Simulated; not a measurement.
# SnGe3O8: the band gap up the ladder of functionals

The task here is to estimate one member of a computed series from the others.

Code: an electronic-structure code. PAW datasets, plane waves. These are computed values for a spin-unpolarised cell that may be hypothetical; none is a measurement.

### Starting point

The cell was relaxed beforehand with r2SCAN.

Space group Cmmm (No. 65), orthorhombic; a = 6.313 Å, b = 6.407 Å, c = 5.920 Å in the conventional setting, 9.98 Å³ an atom. Around Ge lie 6 O at 1.89–1.92 Å; around Ge lie 6 O at 1.87–1.96 Å; around O lie 2 Ge at 1.87–1.89 Å and 1 Sn at 2.02 Å; around O lie 3 Ge at 1.90–1.96 Å; around Sn lie 6 O at 2.02–2.04 Å.

Coordinates:

```xyz
12
Lattice="3.1565 -3.2037 0.0000 3.1565 3.2037 0.0000 0.0000 0.0000 5.9199" Properties=species:S:1:pos:R:3 pbc="T T T"
Ge    3.1565    0.0000    1.4394
Ge    0.0000    0.0000    0.0000
O     1.2642    0.0000    1.3832
O     5.0487    0.0000    1.3832
O     3.1565   -1.2475    0.0000
O     3.1565    1.2475    0.0000
Ge    3.1565    0.0000    4.4805
Sn    0.0000    0.0000    2.9600
O     1.2642    0.0000    4.5367
O     5.0487    0.0000    4.5367
O     3.1565   -1.1645    2.9600
O     3.1565    1.1645    2.9600
```

The first run:

The input, input.yaml:

```yaml
crystal:
  lattice:
    - [3.1564937272, -3.2036563707, 0.0]
    - [3.1564937272, 3.2036563707, 0.0]
    - [0.0, 0.0, 5.9199025087]
  atoms:
    - { symbol: Ge, position: [0.5, 0.5, 0.2431395076] }
    - { symbol: Ge, position: [0.0, 0.0, 0.0] }
    - { symbol: O, position: [0.2002608204, 0.2002608204, 0.2336453212] }
    - { symbol: O, position: [0.7997391796, 0.7997391796, 0.2336453212] }
    - { symbol: O, position: [0.6947034173, 0.3052965827, 0.0] }
    - { symbol: O, position: [0.3052965827, 0.6947034173, 0.0] }
    - { symbol: Ge, position: [0.5, 0.5, 0.7568604924] }
    - { symbol: Sn, position: [0.0, 0.0, 0.5] }
    - { symbol: O, position: [0.2002608204, 0.2002608204, 0.7663546788] }
    - { symbol: O, position: [0.7997391796, 0.7997391796, 0.7663546788] }
    - { symbol: O, position: [0.6817435638, 0.3182564362, 0.5] }
    - { symbol: O, position: [0.3182564362, 0.6817435638, 0.5] }
kpoints:
  mp_grid: { grid: [6, 6, 4] }
  band_path:
    path:
      - [[0.0, 0.0, 0.0], [-0.5, 0.5, 2.750444456062e-34], [-0.4926934281433, 0.5073065718567, 2.765327956409e-34]]
      - [[0.4926934281433, 0.4926934281433, 1.003617421724e-34], [0.0, 0.0, 0.0], [-8.180258700115e-51, 3.62969873492e-51, 0.5], [0.4926934281433, 0.4926934281433, 0.5]]
      - [[-0.4926934281433, 0.5073065718567, 0.5], [-0.5, 0.5, 0.5], [-0.5, 0.5, 2.750444456062e-34]]
      - [[0.0, 0.0, 0.0], [-2.518449493804e-17, 0.5, 1.884472689066e-34], [-2.518449493804e-17, 0.5, 0.5], [-8.180258700115e-51, 3.62969873492e-51, 0.5], [-0.5, 0.5, 0.5]]
    npoints: 10
hamiltonian:
  xc: pbe
scf:
  occupations: { method: fermi_dirac, width: 0.02 }
  n_extra_bands: 7
output:
  forces: true
  stress: true
  eigenvalues: true
  write_density: true
  write_potential: true
  elf: true
  volumetric_format: npy
```

Steps of the session up to this table: Band structure with PBE; r2SCAN; HSE06 at the same geometry; PBE+SOC at the same geometry; PBE0.

One of the session's tables, all rows but one given; the rest of the session is left out.

```
  level  gap (eV)
    PBE      1.40
 r2SCAN      2.09
  HSE06         ?
PBE+SOC      1.40
   PBE0      3.99
```

Estimate the missing values for HSE06.

**Answer.** gap (eV): 3.27. In the column «gap (eV)» it lies between r2SCAN (2.09) and PBE0 (3.99).

Meshes: PBE 6×6×4, r2SCAN 6×6×4, HSE06 4×4×4, PBE+SOC 6×6×4, PBE0 4×4×4

Against HSE06, PBE is short by 1.87 eV, at 43 % of it, and r2SCAN 64 %. PBE0 lies 0.72 eV above HSE06, which differs from it by screening the long-range exchange.

Caveats from the session: Warnings in the runs' records: stress exchange threshold loose, stress scf threshold loose.

Cost: 5 timed runs behind this (inputs of 12 atoms) took 15 s to 1.7 min of wall time each (median 21 s), on one NVIDIA H100 GPU, with 2 threads of AMD EPYC 7R13 (Zen 3). For example: PBE band structure, 15 s; r2SCAN single point, 21 s; PBE0 single point, 94 s; HSE06 single point, 1.7 min. The times give a sense of scale, and aren't a controlled comparison. The hosts were shared, so the times are rough. The program was a development build.
